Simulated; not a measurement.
# LuScO3: a trial structure relaxed, part 2 of 3

Where does this trial cell of LuScO3 go when cell and atoms are let free?

DFT PBE, scalar-relativistic, plane waves, PAW.

## Step 3: Coarse relaxation

input.yaml

```yaml
crystal:
  lattice:
    - [3.81587425, 0.0, 0.0]
    - [0.0, 3.93896697, 0.0]
    - [0.0, 0.0, 4.14674745]
  atoms:
    - { symbol: Lu, position: [0.0, 0.0, 0.0] }
    - { symbol: Sc, position: [0.5, 0.5, 0.5] }
    - { symbol: O, position: [0.0, 0.5, 0.5] }
    - { symbol: O, position: [0.5, 0.5, 0.0] }
    - { symbol: O, position: [0.5, 0.0, 0.5] }
basis:
  ecutwfc: 420
kpoints:
  mp_grid: { grid: [4, 4, 4] }
hamiltonian:
  xc: pbe
scf:
  occupations: { method: gaussian, width: 0.1 }
  lower_state_search: "off"
output:
  forces: true
  stress: true
  eigenvalues: true
relax:
  adjacent_minimum: "off"
  f_tol: 0.04
  max_steps: 70
  cell: { stress_tol: 0.4 }
```

The run is started by

```sh
> dft run input.yaml --threads 1 --pin off --max-ram 2560MiB --backend cpu --events-out ev --progress --plain --runs-dir out
```

The program printed:

```text
Warning: RAYON_NUM_THREADS=1 ignored (pool sized by the plan → 1); use --threads N
Engine: dft, aarch64-unknown-linux-gnu
Pseudopotentials: kind: paw
Pseudopotential: Lu, paw, valence charge 25, recommended cutoff 420 eV (normal), Lu.paw
Pseudopotential: Sc, paw, valence charge 11, recommended cutoff 420 eV (normal), Sc.paw
Pseudopotential: O, paw, valence charge 6, recommended cutoff 420 eV (normal), O.paw
Functional definition: PBE
  parameter kappa = 0.804
  parameter beta = 0.06672455060314922
  exchange = pbe_x(kappa = kappa, mu = beta*pi^2/3)
  correlation = pbe_c(beta = beta)
Crystal: 5 atoms, lattice volume = 62.328 Å³
Basis set: ecut = 420 eV, 1237 PW (Γ), exchange–correlation on 54×54×60 points (8 copies of the dense FFT grid, shifted against one another)
Bands: 33, of which v1, the nominal top of the filled ones, is band 27 counted from 1 (26 counted from 0)
Symmetry: 8 space group operations
Space group: Pmmm (ITA 47), of the structure as read, at distance tolerance 4.0e-5 Å
k-points: 27 of 64
Non-local potential: Lu, projectors of the file, l = 0: 3, l = 1: 2, l = 2: 2, l = 3: 3
Non-local potential: Sc, projectors of the file, l = 0: 3, l = 1: 2, l = 2: 3, l = 3: 1
Non-local potential: O, projectors of the file, l = 0: 2, l = 1: 2, l = 2: 1
PAW form: soft (Blöchl's): semilocal exchange-correlation on the pseudo side does not see the compensation charge
PAW one-centre angular grid: Lu, 590 points (default); XC on 64 Gauss nodes
PAW one-centre angular grid: Sc, 590 points (default); XC on 64 Gauss nodes
PAW one-centre angular grid: O, 110 points (default); XC on 64 Gauss nodes
Initial density: superposition of atomic densities (neutral atoms: chi_scale 0, normalization atom), corrected by the library's trained network
Initial wavefunctions: pseudopotential atomic-orbital guess
Functional: x = pbe(κ = 0.804, μ = 0.2195149727645171), c = pbe(β = 0.06672455060314922)
SCF iter   1: F=—  HF=-18577.389476 eV  |F-HF|=—  |Δ(HF+E_count)|=         —  Δρ=2.23e-3  dr2=2.51e-3  ethr=1.77e-3  ⟨swp⟩=5.3  Hψ=3685  notcnv=0
preconditioner: auto → Resta (q_TF=auto, 2.664 Å⁻¹)  ε∞=5.7  [insulator: Δε(μ)=1.887 eV  Ē_g=15.284 eV  σ=0.100 eV  W_gap=1.00  n_scr=18 (ndim 8)  ℏωp=33.3 eV  f_vac=0.000  D(μ)=0.00/eV (n_scr^D=0)  ε∞_Penn≈5.7]
SCF iter   2: F=—  HF=-18577.384577 eV  |F-HF|=—  |Δ(HF+E_count)|=   4.90e-3  Δρ=1.17e-3  dr2=6.21e-4  ethr=4.65e-6  ⟨swp⟩=3.2  Hψ=2528  notcnv=0  defer=6
SCF iter   3: F=—  HF=-18577.384084 eV  |F-HF|=—  |Δ(HF+E_count)|=   4.93e-4  Δρ=8.39e-4  dr2=2.54e-4  ethr=1.15e-6  ⟨swp⟩=3.0  Hψ=1612  notcnv=0  defer=6
SCF iter   4: F=—  HF=-18577.384252 eV  |F-HF|=—  |Δ(HF+E_count)|=   1.69e-4  Δρ=3.26e-4  dr2=5.61e-5  ethr=4.70e-7  ⟨swp⟩=2.0  Hψ=1561  notcnv=0  defer=6
SCF iter   5: F=—  HF=-18577.384323 eV  |F-HF|=—  |Δ(HF+E_count)|=   7.11e-5  Δρ=9.84e-5  dr2=3.85e-6  ethr=1.04e-7  ⟨swp⟩=2.0  Hψ=1530  notcnv=0  defer=6
SCF iter   6: F=—  HF=-18577.384322 eV  |F-HF|=—  |Δ(HF+E_count)|=   1.11e-6  Δρ=3.67e-5  dr2=4.97e-7  ethr=7.12e-9  ⟨swp⟩=3.1  Hψ=2032  notcnv=0  defer=6
SCF iter   7: F=—  HF=-18577.384323 eV  |F-HF|=—  |Δ(HF+E_count)|=   5.72e-7  Δρ=1.62e-5  dr2=1.36e-7  ethr=1.85e-10  ⟨swp⟩=11.0  Hψ=5598  notcnv=0
SCF iter   8: F=-18577.384323 eV  HF=-18577.384323 eV  |F-HF|=5.61e-8  |Δ(HF+E_count)|=   4.59e-8  Δρ=4.68e-6  dr2=1.19e-8  ethr=1.85e-10  ⟨swp⟩=5.5  Hψ=3873  notcnv=0
SCF 1 converged in 8 iterations: F = -18577.384323 eV  dr2 = 1.19e-8
relax step   1: F+E_penalty+E_count = -18577.38432279 eV  Δ(F+E_penalty+E_count) = +0.000e0 eV  max|allowed force component| = 3.944e-30 eV/Å  Δτ_max = 0.0000 Å  P = +5.543 GPa  Ω = 62.328 Å³  (8 SCF iters, dr2 threshold 1.00e-7 eV, accepted)
Crystal: 5 atoms, lattice volume = 63.606 Å³
Basis set: ecut = 420 eV, 1245 PW (Γ), exchange–correlation on 54×54×60 points (8 copies of the dense FFT grid, shifted against one another)
Initial density: handed on by an earlier stage of this run
Initial wavefunctions: those handed on with the density
iter 1 solved again at ethr=9.00e-5 eV; its pass at ethr=3.10e-3 eV (dr2=4.86e-2 eV) is discarded
SCF iter   1: F=—  HF=-18577.576169 eV  |F-HF|=—  |Δ(HF+E_count)|=         —  Δρ=9.09e-3  dr2=4.87e-2  ethr=9.00e-5  ⟨swp⟩=2.0  Hψ=6972  notcnv=0
preconditioner: auto → Resta (q_TF=auto, 2.655 Å⁻¹)  ε∞=5.7  [insulator: Δε(μ)=1.948 eV  Ē_g=15.197 eV  σ=0.100 eV  W_gap=1.00  n_scr=18 (ndim 8)  ℏωp=32.9 eV  f_vac=0.000  D(μ)=0.00/eV (n_scr^D=0)  ε∞_Penn≈5.7]
SCF iter   2: F=—  HF=-18577.566184 eV  |F-HF|=—  |Δ(HF+E_count)|=   9.98e-3  Δρ=3.76e-3  dr2=5.01e-3  ethr=9.00e-5  ⟨swp⟩=2.1  Hψ=1532  notcnv=0
SCF iter   3: F=—  HF=-18577.565088 eV  |F-HF|=—  |Δ(HF+E_count)|=   1.10e-3  Δρ=1.73e-3  dr2=1.43e-3  ethr=9.27e-6  ⟨swp⟩=2.3  Hψ=1758  notcnv=0  defer=2
SCF iter   4: F=—  HF=-18577.564727 eV  |F-HF|=—  |Δ(HF+E_count)|=   3.61e-4  Δρ=5.44e-4  dr2=1.44e-4  ethr=2.65e-6  ⟨swp⟩=2.0  Hψ=1522  notcnv=0  defer=2
SCF iter   5: F=—  HF=-18577.564692 eV  |F-HF|=—  |Δ(HF+E_count)|=   3.47e-5  Δρ=2.24e-4  dr2=1.51e-5  ethr=2.67e-7  ⟨swp⟩=3.1  Hψ=2133  notcnv=0  defer=2
SCF iter   6: F=—  HF=-18577.564695 eV  |F-HF|=—  |Δ(HF+E_count)|=   2.46e-6  Δρ=8.91e-5  dr2=3.53e-6  ethr=2.79e-8  ⟨swp⟩=3.2  Hψ=2069  notcnv=0  defer=2
SCF iter   7: F=—  HF=-18577.564695 eV  |F-HF|=—  |Δ(HF+E_count)|=   1.18e-7  Δρ=6.74e-5  dr2=2.47e-6  ethr=6.54e-9  ⟨swp⟩=3.0  Hψ=1926  notcnv=0  defer=2
SCF iter   8: F=-18577.564694 eV  HF=-18577.564694 eV  |F-HF|=5.01e-8  |Δ(HF+E_count)|=   9.61e-7  Δρ=2.09e-5  dr2=1.74e-7  ethr=9.26e-10  ⟨swp⟩=9.4  Hψ=6575  notcnv=0
SCF 2 converged in 8 iterations: F = -18577.564694 eV  dr2 = 1.74e-7
relax step   2: F+E_penalty+E_count = -18577.56469356 eV  Δ(F+E_penalty+E_count) = -1.804e-1 eV  max|allowed force component| = 1.041e-29 eV/Å  Δτ_max = 0.0000 Å  P = +0.672 GPa  Ω = 63.606 Å³  energy of the carried Pulay correction = -5.051e-3 eV  (8 SCF iters, dr2 threshold 5.00e-7 eV, accepted)
Crystal: 5 atoms, lattice volume = 63.408 Å³
iter 1 solved again at ethr=3.59e-5 eV; its pass at ethr=3.10e-3 eV (dr2=1.94e-2 eV) is discarded
SCF iter   1: F=—  HF=-18577.599174 eV  |F-HF|=—  |Δ(HF+E_count)|=         —  Δρ=5.69e-3  dr2=1.91e-2  ethr=3.59e-5  ⟨swp⟩=3.5  Hψ=7021  notcnv=0
preconditioner: auto → Resta (q_TF=auto, 2.656 Å⁻¹)  ε∞=5.7  [insulator: Δε(μ)=2.179 eV  Ē_g=15.233 eV  σ=0.100 eV  W_gap=1.00  n_scr=18 (ndim 8)  ℏωp=33.0 eV  f_vac=0.000  D(μ)=0.00/eV (n_scr^D=0)  ε∞_Penn≈5.7]
SCF iter   2: F=—  HF=-18577.595499 eV  |F-HF|=—  |Δ(HF+E_count)|=   3.68e-3  Δρ=2.40e-3  dr2=1.82e-3  ethr=3.53e-5  ⟨swp⟩=2.1  Hψ=1405  notcnv=0
SCF iter   3: F=—  HF=-18577.595076 eV  |F-HF|=—  |Δ(HF+E_count)|=   4.23e-4  Δρ=1.10e-3  dr2=4.95e-4  ethr=3.37e-6  ⟨swp⟩=3.0  Hψ=1814  notcnv=0
SCF iter   4: F=—  HF=-18577.594920 eV  |F-HF|=—  |Δ(HF+E_count)|=   1.56e-4  Δρ=2.49e-4  dr2=1.85e-5  ethr=9.17e-7  ⟨swp⟩=2.4  Hψ=1646  notcnv=0
SCF iter   5: F=—  HF=-18577.594922 eV  |F-HF|=—  |Δ(HF+E_count)|=   2.27e-6  Δρ=1.41e-4  dr2=4.09e-6  ethr=3.43e-8  ⟨swp⟩=3.0  Hψ=1985  notcnv=0
SCF iter   6: F=—  HF=-18577.594924 eV  |F-HF|=—  |Δ(HF+E_count)|=   1.65e-6  Δρ=4.89e-5  dr2=1.07e-6  ethr=7.58e-9  ⟨swp⟩=3.0  Hψ=2141  notcnv=0
SCF iter   7: F=-18577.594923 eV  HF=-18577.594923 eV  |F-HF|=4.64e-8  |Δ(HF+E_count)|=   9.99e-7  Δρ=2.46e-5  dr2=1.33e-7  ethr=9.26e-10  ⟨swp⟩=10.6  Hψ=6060  notcnv=0
SCF 3 converged in 7 iterations: F = -18577.594923 eV  dr2 = 1.33e-7
relax step   3: F+E_penalty+E_count = -18577.59492301 eV  Δ(F+E_penalty+E_count) = -3.023e-2 eV  max|allowed force component| = 1.262e-29 eV/Å  Δτ_max = 0.0000 Å  P = +0.886 GPa  Ω = 63.408 Å³  energy of the carried Pulay correction = -4.444e-3 eV  (7 SCF iters, dr2 threshold 5.00e-7 eV, accepted)
Crystal: 5 atoms, lattice volume = 63.743 Å³
iter 1 solved again at ethr=6.67e-7 eV; its pass at ethr=3.10e-3 eV (dr2=3.60e-4 eV) is discarded
SCF iter   1: F=—  HF=-18577.594913 eV  |F-HF|=—  |Δ(HF+E_count)|=         —  Δρ=7.27e-4  dr2=3.03e-4  ethr=6.67e-7  ⟨swp⟩=4.0  Hψ=6202  notcnv=0
preconditioner: auto → Resta (q_TF=auto, 2.654 Å⁻¹)  ε∞=5.7  [insulator: Δε(μ)=2.199 eV  Ē_g=15.208 eV  σ=0.100 eV  W_gap=1.00  n_scr=18 (ndim 8)  ℏωp=32.9 eV  f_vac=0.000  D(μ)=0.00/eV (n_scr^D=0)  ε∞_Penn≈5.7]
SCF iter   2: F=—  HF=-18577.594784 eV  |F-HF|=—  |Δ(HF+E_count)|=   1.29e-4  Δρ=3.17e-4  dr2=5.70e-5  ethr=5.62e-7  ⟨swp⟩=2.7  Hψ=1635  notcnv=0
SCF iter   3: F=—  HF=-18577.594771 eV  |F-HF|=—  |Δ(HF+E_count)|=   1.32e-5  Δρ=1.60e-4  dr2=1.76e-5  ethr=1.05e-7  ⟨swp⟩=2.9  Hψ=1745  notcnv=0
SCF iter   4: F=—  HF=-18577.594767 eV  |F-HF|=—  |Δ(HF+E_count)|=   3.63e-6  Δρ=4.31e-5  dr2=1.04e-6  ethr=3.26e-8  ⟨swp⟩=3.1  Hψ=1962  notcnv=0
SCF iter   5: F=-18577.594767 eV  HF=-18577.594767 eV  |F-HF|=5.82e-7  |Δ(HF+E_count)|=   4.78e-7  Δρ=2.93e-5  dr2=4.02e-7  ethr=9.26e-10  ⟨swp⟩=10.9  Hψ=6012  notcnv=0
SCF 4 converged in 5 iterations: F = -18577.594767 eV  dr2 = 4.02e-7
relax step   4: F+E_penalty+E_count = -18577.59476689 eV  Δ(F+E_penalty+E_count) = +1.561e-4 eV  max|allowed force component| = 5.680e-30 eV/Å  Δτ_max = 0.0000 Å  P = -0.023 GPa  Ω = 63.743 Å³  energy of the carried Pulay correction = -5.708e-3 eV  (5 SCF iters, dr2 threshold 5.00e-7 eV, accepted)
Basis set: ecut = 420 eV, 1237 PW (Γ), exchange–correlation on 54×54×54 points (8 copies of the dense FFT grid, shifted against one another)
Initial wavefunctions: pseudopotential atomic-orbital guess (no wavefunctions were taken with the density)
iter 1 solved again at ethr=8.80e-8 eV; its pass at ethr=3.10e-3 eV (dr2=4.75e-5 eV) is discarded
SCF iter   1: F=—  HF=-18577.607614 eV  |F-HF|=—  |Δ(HF+E_count)|=         —  Δρ=5.56e-4  dr2=2.84e-5  ethr=8.80e-8  ⟨swp⟩=4.7  Hψ=7257  notcnv=0
preconditioner: auto → Resta (q_TF=auto, 2.654 Å⁻¹)  ε∞=5.7  [insulator: Δε(μ)=2.200 eV  Ē_g=15.212 eV  σ=0.100 eV  W_gap=1.00  n_scr=18 (ndim 8)  ℏωp=32.9 eV  f_vac=0.000  D(μ)=0.00/eV (n_scr^D=0)  ε∞_Penn≈5.7]
SCF iter   2: F=—  HF=-18577.607240 eV  |F-HF|=—  |Δ(HF+E_count)|=   3.74e-4  Δρ=2.77e-4  dr2=8.71e-6  ethr=5.26e-8  ⟨swp⟩=2.0  Hψ=1599  notcnv=0
SCF iter   3: F=—  HF=-18577.607268 eV  |F-HF|=—  |Δ(HF+E_count)|=   2.78e-5  Δρ=1.31e-4  dr2=1.34e-6  ethr=1.61e-8  ⟨swp⟩=2.0  Hψ=1548  notcnv=0
SCF iter   4: F=—  HF=-18577.607277 eV  |F-HF|=—  |Δ(HF+E_count)|=   9.15e-6  Δρ=2.31e-5  dr2=1.77e-7  ethr=2.48e-9  ⟨swp⟩=2.7  Hψ=1828  notcnv=0
SCF iter   5: F=—  HF=-18577.607277 eV  |F-HF|=—  |Δ(HF+E_count)|=   2.29e-7  Δρ=6.36e-6  dr2=1.50e-8  ethr=3.28e-10  ⟨swp⟩=2.9  Hψ=1951  notcnv=0
SCF iter   6: F=-18577.607277 eV  HF=-18577.607277 eV  |F-HF|=6.40e-10  |Δ(HF+E_count)|=   1.21e-8  Δρ=1.89e-6  dr2=2.09e-9  ethr=5.93e-12  ⟨swp⟩=6.9  Hψ=4773  notcnv=0
SCF 5 converged in 6 iterations: F = -18577.607277 eV  dr2 = 2.09e-9
relax step   5: F+E_penalty+E_count = -18577.60727658 eV  Δ(F+E_penalty+E_count) = -1.251e-2 eV  max|allowed force component| = 2.840e-30 eV/Å  Δτ_max = 0.0000 Å  P = +0.269 GPa  Ω = 63.743 Å³  stress off target by 6.47e-1 GPa  SCF on the basis re-selected at this cell (its energy is not comparable with the rows above)  (6 SCF iters)
basis re-selected at this cell: Δ(F+E_penalty+E_count) = -1.251e-2 eV, ΔP = +0.293 GPa vs the last step (what re-selecting the basis moved, of the pressure what is left beyond the Pulay correction that the steps carried, after the strain that the cell walked since its last selection, with what the two solves' SCF thresholds leave and, on support functions, any second-order correction that the steps lacked; it is no measure of the basis error at this ecutwfc). The dense FFT grid was sized anew with the basis: this SCF ran on 27×27×27 points, the steps before it on 27×27×30, so part of this shift can come from that change (see relax.cell in the input reference). This SCF's stress stands 6.47e-1 GPa from its target on what of the cell is left free (relax.cell.stress_tol is 4.00e-1 GPa) and its largest allowed force component is 2.84e-30 eV/Å (relax.f_tol is 4.00e-2 eV/Å): not within both, so this SCF does not close the relaxation
Crystal: 5 atoms, lattice volume = 63.841 Å³
iter 1 solved again at ethr=2.70e-7 eV; its pass at ethr=3.10e-3 eV (dr2=1.46e-4 eV) is discarded
SCF iter   1: F=—  HF=-18577.607695 eV  |F-HF|=—  |Δ(HF+E_count)|=         —  Δρ=4.80e-4  dr2=1.37e-4  ethr=2.70e-7  ⟨swp⟩=3.1  Hψ=5346  notcnv=0
preconditioner: auto → Resta (q_TF=auto, 2.653 Å⁻¹)  ε∞=5.7  [insulator: Δε(μ)=2.193 eV  Ē_g=15.206 eV  σ=0.100 eV  W_gap=1.00  n_scr=18 (ndim 8)  ℏωp=32.9 eV  f_vac=0.000  D(μ)=0.00/eV (n_scr^D=0)  ε∞_Penn≈5.7]
SCF iter   2: F=—  HF=-18577.607184 eV  |F-HF|=—  |Δ(HF+E_count)|=   5.11e-4  Δρ=2.02e-4  dr2=1.51e-5  ethr=2.53e-7  ⟨swp⟩=2.0  Hψ=1442  notcnv=0
SCF iter   3: F=—  HF=-18577.607181 eV  |F-HF|=—  |Δ(HF+E_count)|=   3.02e-6  Δρ=9.42e-5  dr2=4.45e-6  ethr=2.79e-8  ⟨swp⟩=2.0  Hψ=1392  notcnv=0
SCF iter   4: F=—  HF=-18577.607180 eV  |F-HF|=—  |Δ(HF+E_count)|=   8.74e-7  Δρ=3.33e-5  dr2=5.60e-7  ethr=8.25e-9  ⟨swp⟩=2.1  Hψ=1561  notcnv=0
SCF iter   5: F=-18577.607180 eV  HF=-18577.607180 eV  |F-HF|=6.49e-8  |Δ(HF+E_count)|=   7.61e-8  Δρ=1.28e-5  dr2=5.94e-8  ethr=9.26e-10  ⟨swp⟩=7.7  Hψ=4804  notcnv=0
SCF 6 converged in 5 iterations: F = -18577.607180 eV  dr2 = 5.94e-8
relax step   6: F+E_penalty+E_count = -18577.60718000 eV  Δ(F+E_penalty+E_count) = +9.658e-5 eV  max|allowed force component| = 2.083e-29 eV/Å  Δτ_max = 0.0000 Å  P = +0.018 GPa  Ω = 63.841 Å³  energy of the carried Pulay correction = -3.727e-4 eV  (5 SCF iters, dr2 threshold 5.00e-7 eV, accepted)
iter 1 solved again at ethr=1.77e-8 eV; its pass at ethr=3.10e-3 eV (dr2=9.58e-6 eV) is discarded
SCF iter   1: F=—  HF=-18577.608100 eV  |F-HF|=—  |Δ(HF+E_count)|=         —  Δρ=4.51e-5  dr2=3.16e-7  ethr=1.77e-8  ⟨swp⟩=5.4  Hψ=7796  notcnv=0
preconditioner: auto → Resta (q_TF=auto, 2.653 Å⁻¹)  ε∞=5.7  [insulator: Δε(μ)=2.198 eV  Ē_g=15.207 eV  σ=0.100 eV  W_gap=1.00  n_scr=18 (ndim 8)  ℏωp=32.9 eV  f_vac=0.000  D(μ)=0.00/eV (n_scr^D=0)  ε∞_Penn≈5.7]
SCF iter   2: F=—  HF=-18577.607613 eV  |F-HF|=—  |Δ(HF+E_count)|=   4.87e-4  Δρ=1.91e-5  dr2=1.03e-7  ethr=5.85e-10  ⟨swp⟩=3.1  Hψ=2245  notcnv=0
SCF iter   3: F=—  HF=-18577.607613 eV  |F-HF|=—  |Δ(HF+E_count)|=   1.56e-8  Δρ=1.26e-5  dr2=3.42e-8  ethr=1.90e-10  ⟨swp⟩=2.5  Hψ=1616  notcnv=0
SCF iter   4: F=—  HF=-18577.607614 eV  |F-HF|=—  |Δ(HF+E_count)|=   3.50e-8  Δρ=5.45e-6  dr2=9.11e-9  ethr=6.33e-11  ⟨swp⟩=2.1  Hψ=1377  notcnv=0
SCF iter   5: F=-18577.607614 eV  HF=-18577.607614 eV  |F-HF|=5.42e-10  |Δ(HF+E_count)|=   4.21e-9  Δρ=1.55e-6  dr2=1.26e-9  ethr=5.93e-12  ⟨swp⟩=6.4  Hψ=4469  notcnv=0
SCF 7 converged in 5 iterations: F = -18577.607614 eV  dr2 = 1.26e-9
relax step   7: F+E_penalty+E_count = -18577.60761352 eV  Δ(F+E_penalty+E_count) = -4.335e-4 eV  max|allowed force component| = 2.083e-29 eV/Å  Δτ_max = 0.0000 Å  P = +0.021 GPa  Ω = 63.841 Å³  stress off target by 2.89e-2 GPa  SCF on the basis re-selected at this cell (its energy is not comparable with the rows above)  (5 SCF iters)
basis re-selected at this cell: Δ(F+E_penalty+E_count) = -4.335e-4 eV, ΔP = +0.002 GPa vs the last step (what re-selecting the basis moved, of the pressure what is left beyond the Pulay correction that the steps carried, after the strain that the cell walked since its last selection, with what the two solves' SCF thresholds leave and, on support functions, any second-order correction that the steps lacked; it is no measure of the basis error at this ecutwfc). This SCF's stress stands 2.89e-2 GPa from its target on what of the cell is left free (relax.cell.stress_tol is 4.00e-1 GPa) and its largest allowed force component is 2.08e-29 eV/Å (relax.f_tol is 4.00e-2 eV/Å): within both
SCF converged after 5 iterations
Free energy (F): -18577.607614 eV
Harris-Foulkes:  -18577.607614 eV  (|F-HF|=5.42e-10)
Internal energy: -18577.607614 eV  (E = F + TS)
E sigma→0 (E₀):  -18577.607614 eV
Fermi energy:    12.275302 eV
--- Per-component energies (eV) ---
  E_band       = -117.462034
  E_kinetic    = 1203.788580
  E_local      = -8084.821841  (includes V_loc(G=0)·N_el)
  E_nonlocal   = 798.788448
  E_hartree    = 3249.734854
  E_xc         = -545.794584
  E_vxc        = -672.463765  (∫ρ·V_xc dr)
  E_paw        = -8800.206721  (= ΣΔE_a)
  E_vpaw       = 137.768588  (= ΣTr[D̂ρ^β])
  E_aug_tail   = 0.007306  (compensation charges beyond the density's cutoff)
  E_ewald      = -6399.103655
  E_smearing   = -0.000000  (= −TS)
  E_closure    = 0.000000  (closes the sum)
  Σ components = -18577.607614   (vs F -18577.607614, Δ=0.00e0)
--- Forces (eV/Å), atoms counted from 1 ---
  atom   1  Lu     0.00000000     0.00000000     0.00000000
  atom   2  Sc     0.00000000    -0.00000000     0.00000000
  atom   3  O     -0.00000000     0.00000000     0.00000000
  atom   4  O      0.00000000    -0.00000000     0.00000000
  atom   5  O      0.00000000     0.00000000     0.00000000
  max |Σ_I F_I| component: 2.21e-29 eV/Å
--- Stress (GPa, compression-positive) ---
        0.028860       0.000000       0.000000
        0.000000       0.016127       0.000000
        0.000000       0.000000       0.016869
  P = ⅓ Tr σ = 0.0206 GPa (0.206 kbar)
--- Band table (eV; the first three rows and the last of 27) ---
  k-point 0: bands = ["-45.2623", "-34.8310", "-15.7910", "-15.7910", "-15.7910", "-13.6726", "-13.6725", "-13.6725", "-5.8059", "-4.9183", "-4.9182", "6.0552", "6.0552", "6.0552", "6.0699", "6.0699", "6.0699", "6.0924", "8.7270", "8.7271", "8.7273", "10.1044", "10.1044", "10.1044", "11.1365", "11.1366", "11.1368", "13.3719", "13.8774", "13.8779", "14.6509", "14.6512", "14.6512"]
  k-point 1: bands = ["-45.2618", "-34.8290", "-15.8210", "-15.7863", "-15.7863", "-13.8113", "-13.6720", "-13.6720", "-5.5549", "-4.8990", "-4.6447", "6.0589", "6.0589", "6.0663", "6.0732", "6.0792", "6.0792", "6.0903", "8.1857", "8.6850", "8.6853", "9.4502", "9.5771", "9.5772", "9.5930", "11.0017", "11.0020", "14.5431", "14.8816", "14.9824", "14.9888", "15.7538", "15.7540"]
  k-point 2: bands = ["-45.2613", "-34.8270", "-15.8507", "-15.7816", "-15.7816", "-13.9419", "-13.6715", "-13.6714", "-5.3662", "-4.8796", "-4.2853", "6.0591", "6.0592", "6.0674", "6.0882", "6.0932", "6.0932", "6.0945", "8.0547", "8.0884", "8.7001", "8.7002", "8.9595", "9.0843", "9.0845", "10.9118", "10.9120", "15.3294", "15.6616", "15.7625", "16.2597", "17.0999", "17.1002"]
  k-point 26: bands = ["-45.2593", "-34.8189", "-15.8283", "-15.8283", "-15.8283", "-13.9240", "-13.9239", "-13.9238", "-4.2176", "-4.2175", "-4.2171", "6.0473", "6.0782", "6.0782", "6.0782", "6.0806", "6.0806", "6.0806", "7.2174", "7.2174", "7.2175", "7.7860", "8.3106", "8.3108", "11.1735", "11.1738", "11.1738", "15.1658", "15.1659", "15.1659", "15.9597", "16.6686", "16.6689"]
--- Relaxed structure (5 steps of the walk, 5 accepted, 2 SCFs on fresh bases) ---
  F+E_penalty+E_count = -18577.60761352 eV   max|allowed force component| = 2.083e-29 eV/Å   (the final SCF, on the basis selected at the relaxed cell)
  cell:  # Å, volume = 63.8411 Å³
    - [3.996567258742967, 0.0, 0.0]
    - [0.0, 3.9967513655966265, 0.0]
    - [0.0, 0.0, 3.9967406535522136]
  atoms:
    - { symbol: Lu, position: [2.1292674812026766e-35, 0.0, 0.0] }
    - { symbol: Sc, position: [0.5, 0.49999999999999994, 0.5] }
    - { symbol: O, position: [-1.4983734126981797e-35, 0.49999999999999994, 0.5] }
    - { symbol: O, position: [0.5, 0.49999999999999994, 0.0] }
    - { symbol: O, position: [0.5, 0.0, 0.5] }
```

It took 35 s on 1 thread of Arm Neoverse V1, shared host; peak memory 0.38 GiB.

Step by step:

| step | energy from step 1 (eV/cell) | largest force component (eV/Å) | pressure (GPa) | volume (Å³) |
| --- | --- | --- | --- | --- |
| 1 | 0.0000 | 0.0000 | 5.54 | 62.33 |
| 2 | -0.1804 | 0.0000 | 0.67 | 63.61 |
| 3 | -0.2106 | 0.0000 | 0.89 | 63.41 |
| 4 | -0.2104 | 0.0000 | -0.02 | 63.74 |
| 5 | -0.2230 | 0.0000 | 0.27 | 63.74 |
| 6 | -0.2229 | 0.0000 | 0.02 | 63.84 |
| 7 | -0.2233 | 0.0000 | 0.02 | 63.84 |

Step 1 is the start. Steps 5, 7 each repeat the geometry before them on a plane-wave basis chosen anew, so the energy can jump there without any move.

|  | before | after | change |
| --- | --- | --- | --- |
| a (Å) | 3.816 | 3.997 | +4.7 % |
| b (Å) | 3.939 | 3.997 | +1.5 % |
| c (Å) | 4.147 | 3.997 | -3.6 % |
| volume (Å³/atom) | 12.47 | 12.77 | +2.4 % |
| shortest distance (Å) | 1.908 | 1.998 | +4.7 % |
| space group (0.01 Å) | Pmmm | Pm-3m | changed |

[end of part 2 of 3]
